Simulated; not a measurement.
# C2H5BOSi: ladder of methods at one geometry from a Python script

Aim: a ladder of methods at one geometry, for C2H5BOSi, run from a script. SMILES: O=C1B[SiH2]C1.

Computed with an electronic-structure code through its Python package. The levels of theory stand in the script.

## (1) The structure

Bond lengths: O1–C2 1.172 Å, C2–B3 1.599 Å, B3–Si4 1.952 Å, C2–C5 1.523 Å, Si4–C5 1.838 Å, B3–H6 1.192 Å, Si4–H7 1.425 Å, Si4–H8 1.473 Å, C5–H9 1.064 Å, C5–H10 1.114 Å. Angles (14 of 18 angles, heavy atoms first): O1–C2–B3 131.1°, O1–C2–C5 136.2°, B3–C2–C5 92.7°, C2–B3–Si4 93.4°, B3–Si4–C5 73.1°, C2–C5–Si4 100.7°, C2–B3–H6 135.0°, Si4–B3–H6 131.4°, B3–Si4–H7 115.4°, B3–Si4–H8 111.2°, C5–Si4–H7 114.7°, C5–Si4–H8 110.3°, C2–C5–H9 109.0°, C2–C5–H10 108.6°.

No structure file is read: the coordinates are typed or built in the script.

## (2) Script

File c2h5bosi_methods.py:

```python
from pathlib import Path

import dft as az
import numpy as np

SETTINGS = {
    "basis": "def2-SVP",
}

GEOMETRY = """
O    -1.82260    0.81420    1.47580
C    -0.95460    0.40030    0.80500
B     0.18780   -0.67530    1.11080
Si    1.00810   -0.47590   -0.64890
C    -0.46840    0.61820   -0.62150
H     0.51600   -1.30640    2.06710
H     2.25650    0.21020   -0.66770
H     0.75420   -1.65700   -1.49100
H    -1.24170    0.33980   -1.29690
H    -0.15220    1.68070   -0.72970
"""

mol = az.Crystal.molecule()
for line in GEOMETRY.strip().splitlines():
    symbol, *xyz = line.split()
    mol = mol.atom(symbol, [float(v) for v in xyz])

job = mol.calculation().basis(gaussian=SETTINGS["basis"])

print("functional    E (Ha)        dipole (D)   HOMO (eV)  LUMO (eV)")
for name in ["r2scan0", "lc_wpbe", "pbe", "pbe0", "b3lyp"]:
    summary = job.functional(name).forces().orbitals().run(threads=1, pin="off", runs_dir="runs").report
    lines = Path(summary["orbitals_path"]).read_text().splitlines()
    field_of = lambda key: [line.split("=")[1].strip() for line in lines if line.startswith(key)]
    orbitals = [(27.211386 * float(e), s, float(n)) for e, s, n in zip(field_of("Ene="), field_of("Spin="), field_of("Occup="))]
    homo = max(e for e, _, n in orbitals if n > 0.5)
    lumo = min(e for e, _, n in orbitals if n < 0.5)
    dipole = 4.803205 * np.linalg.norm(summary["charge_distribution"]["dipole_moment_e_ang"])
    print(f"{name:10s} {summary['free_energy_ev'] / 27.211386246:14.6f} {dipole:9.3f} {homo:11.3f} {lumo:10.3f}")
```

## (3) The calls as engine input

The engine receives this input (first run):

```yaml
crystal:
  periodic: [false, false, false]
  atoms:
    - { symbol: O, position_ang: [-1.8226, 0.8142, 1.4758] }
    - { symbol: C, position_ang: [-0.9546, 0.4003, 0.805] }
    - { symbol: B, position_ang: [0.1878, -0.6753, 1.1108] }
    - { symbol: Si, position_ang: [1.0081, -0.4759, -0.6489] }
    - { symbol: C, position_ang: [-0.4684, 0.6182, -0.6215] }
    - { symbol: H, position_ang: [0.516, -1.3064, 2.0671] }
    - { symbol: H, position_ang: [2.2565, 0.2102, -0.6677] }
    - { symbol: H, position_ang: [0.7542, -1.657, -1.491] }
    - { symbol: H, position_ang: [-1.2417, 0.3398, -1.2969] }
    - { symbol: H, position_ang: [-0.1522, 1.6807, -0.7297] }
basis:
  gaussian:
    orbitals: def2-SVP
hamiltonian:
  xc: r2scan0
output:
  orbitals: {}
  forces: true
```

## (4) Running it

On the command line:

```
> python c2h5bosi_methods.py
```

What it wrote:

```text
functional    E (Ha)        dipole (D)   HOMO (eV)  LUMO (eV)
r2scan0       -468.289562     2.576      -6.835     -3.243
lc_wpbe       -468.234192     2.583      -9.288     -0.922
pbe           -468.069175     2.174      -5.148     -4.294
pbe0          -468.115383     2.455      -6.631     -3.334
b3lyp         -468.469761     2.424      -6.352     -3.466
```

Run time: 26 s. Hardware: 1 thread of Arm Neoverse V1, shared host; peak memory 0.28 GiB.

## (5) Inputs of later runs

The engine's inputs for some of the other runs:

Run 2, against run 1:

```diff
@@ -18 +18 @@
-  xc: r2scan0
+  xc: lc_wpbe
```

Run 3, against run 1:

```diff
@@ -18 +18 @@
-  xc: r2scan0
+  xc: pbe
```

Run 4, against run 1:

```diff
@@ -18 +18 @@
-  xc: r2scan0
+  xc: pbe0
```

## (6) The engine's runs

One row for each of the 5 runs:

```tsv
run	functional	energy (eV)	SCF cycles	CPU time (s)
1	r2scan0	-12742.8081	20	8.2
2	lc_wpbe	-12741.3014	21	4.4
3	pbe	-12736.8111	24	3.7
4	pbe0	-12738.0685	19	4.4
5	b3lyp	-12747.7116	19	4.5
```

Totals under unlike functionals or potentials can't be compared directly.

The fields below are those of run 1.

## (7) Orbitals and fields

Orbitals, density, ELF and potential are computed afterwards from the orbital file.

Frontier orbitals at r2SCAN0/def2-SVP, with the share of their density that lies nearest to each atom:

```tsv
orbital	energy (eV)	lies on
HOMO-1	-7.57	B3 30 %; Si4 26 %; H6 12 %
HOMO	-6.83	O1 43 %; B3 16 %; C2, C5 about 14 % each
LUMO	-3.24	B3 48 %; O1 15 %; C2 14 %
```

ELF in a plane through or near 6 of the atoms.

Values, 10 rows by 14 columns:
```
0.00 0.00 0.00 0.00 0.00 0.00 0.00 0.00 0.00 0.00 0.00 0.00 0.00 0.00
0.00 0.00 0.00 0.00 0.00 0.06 0.33 0.24 0.01 0.00 0.00 0.00 0.00 0.00
0.00 0.00 0.00 0.00 0.11 0.96 1.00 1.00 0.29 0.01 0.00 0.00 0.00 0.00
0.00 0.00 0.00 0.03 0.01 0.55 0.86 0.78 0.51 0.28 0.05 0.01 0.00 0.00
0.00 0.01 0.43 0.89 0.45 0.85 0.66 0.62 0.86 0.21 0.19 0.05 0.00 0.00
0.00 0.02 0.52 0.87 0.79 0.44 0.81 0.78 0.15 0.17 0.45 0.13 0.01 0.00
0.00 0.00 0.11 0.46 0.04 0.26 0.43 0.41 0.64 0.29 0.16 0.06 0.00 0.00
0.00 0.00 0.00 0.00 0.01 0.07 0.18 0.16 0.04 0.01 0.00 0.00 0.00 0.00
0.00 0.00 0.00 0.00 0.00 0.00 0.01 0.01 0.00 0.00 0.00 0.00 0.00 0.00
0.00 0.00 0.00 0.00 0.00 0.00 0.00 0.00 0.00 0.00 0.00 0.00 0.00 0.00
```
The map spans 10.2 Å across and 10.1 Å up, centred on the molecule. Atoms in the plane (x, y in Å): O1 (-2.5, 0.1), C2 (-1.3, 0.1), B3 (-0.3, 1.3), Si4 (1.3, 0.1), C5 (-0.2, -1.0), H6 (-0.3, 2.5).

On the surface of density 0.002 e/bohr³ the electrostatic potential runs from -1.50 V near O1 to 1.95 V near B3.

## (8) What came out

| quantity | value |
| --- | --- |
| runs compared | 5 |
| HOMO-LUMO gap of the mean field (r2SCAN0/def2-SVP) | 3.59 eV |

What this shows: All 5 runs converged (19 to 24 cycles). The geometry is a force-field or estimated start, not a minimum of this method, and the basis set is short of its limit. A lower total doesn't mark the better method: functionals have no common bound, and MP2 and coupled cluster aren't variational. b3lyp holds the VWN-RPA fit, as in Gaussian; the form of ORCA and Turbomole is b3lyp5. Levels such as HOMO and LUMO are orbital energies: with these approximate functionals they aren't the ionisation energy and electron affinity, and their gap isn't the fundamental gap.
